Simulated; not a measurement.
# BrClGaH (built from SMILES [Cl][GaH][Br]): search for a transition state

Is there a first-order saddle for this 1,1-elimination, which should form Br2–H3 and break Ga1–Br2, Ga1–H3, and which two structures does it connect?

Program: an electronic-structure code, Gaussian basis. Level of theory: PBE0-D4, def2-SVP first, then def2-TZVP. These are calculated values, not measurements.

152 further runs of the same task are left out: 152 set aside as unsound or not needed.

### Step 1. Starting geometry

The guess: 4 atoms, charge 0, spin multiplicity 1.

Atoms are counted from 1 here; the program's logs count them from 0.

Bond lengths: Ga1–Br2 2.827 Å, Ga1–Cl4 2.463 Å, H3–Cl4 1.399 Å. Angles: Br2–Ga1–Cl4 79.4°, Ga1–Cl4–H3 55.3°.

Geometry (Å):

```mol
BrClGaH
  3D, bonds by distance, orders not assigned

  4  3  0  0  0  0  0  0  0  0999 V2000
    1.4117    0.3808   -0.4207 Ga  0  0
   -1.0201   -0.5582   -1.5134 Br  0  0
   -0.4187   -0.0652    0.3220 H   0  0
    0.0271    0.2425    1.6121 Cl  0  0
  1  2  8  0
  1  4  8  0
  3  4  8  0
M  END
```

Distances that are to change: Br2–H3 1.99 Å, Ga1–Br2 2.83 Å, Ga1–H3 2.03 Å.

### Step 2. Relaxing the guess with the reacting distances held

Input file hold/in.yaml:

```yaml
crystal:
  periodic: [false, false, false]
  atoms:
    - {symbol: Ga, position_ang: [1.411700, 0.380800, -0.420700]}
    - {symbol: Br, position_ang: [-1.020100, -0.558200, -1.513400]}
    - {symbol: H, position_ang: [-0.418700, -0.065200, 0.322000]}
    - {symbol: Cl, position_ang: [0.027100, 0.242500, 1.612100]}
basis:
  gaussian: {orbitals: def2-SVP}
hamiltonian: {xc: pbe0, dispersion: d4}
relax: {f_tol: 0.08, max_steps: 120, escape_saddle: false, constraints: [{distance: [1, 2]}, {distance: [0, 1]}, {distance: [0, 2]}]}
```

Launch:

```
$ dft run in.yaml --threads 2 --pin off --events-out ev --progress --plain --max-ram 4352MiB
```

Further steps of the session: A starting Hessian; Saddle search in the small basis; Saddle search in triple zeta; Checking the order of the point; Relaxing after a step of 0.30 Å one way along the mode; Relaxing after a step of 0.30 Å the other way along the mode.

What does the calculation give? Wanted: imaginary mode; barrier from the start side; barrier from the end side; energy of the step; pairs that change; zero-point energy at the saddle.

**Answer**, as computed:

| quantity | value |
| --- | --- |
| imaginary mode | 192i cm⁻¹ |
| barrier from the start side | 5.3 kcal/mol |
| barrier from the end side | 2.1 kcal/mol |
| energy of the step | +3.2 kcal/mol |
| pairs that change | Ga1–Cl4 formed, Br2–H3 formed, Ga1–Br2 broken, H3–Cl4 broken |
| zero-point energy at the saddle | 0.177 eV |

What this shows: One imaginary mode, 192i cm⁻¹, makes this a first-order saddle. The two relaxations don't end on the planned structures: the search found another step. At PBE0-D4/def2-TZVP the electronic barrier is 5.3 kcal/mol, about 9 kT at 298 K, and the step runs 3.2 kcal/mol uphill. A step off the saddle overshot and began above it in energy, so the link to its end is likely but not proven. Lower complexes than these ends may exist.

Cost: 160 of the runs behind this (inputs of 2 to 4 atoms) needed 0.15 to 96 s of wall time each (median 1.7 s), on 2 threads of Intel Xeon Platinum 8375C. Of these: PBE0-D4/def2-SVP (5 runs, 4 atoms), 1.3 to 45 s each; PBE0-D4/def2-TZVP relaxation (4 runs, 2 atoms), 0.95 to 6 s each; PBE0-D4/def2-TZVP vibrational analysis (7 runs, 2 to 4 atoms), 1.9 to 96 s each; PBE0-D4/def2-TZVP (2 runs, 4 atoms), 32 to 54 s each. This isn't a like-for-like benchmark. The hosts were shared, so the times are rough. The program was a development build.
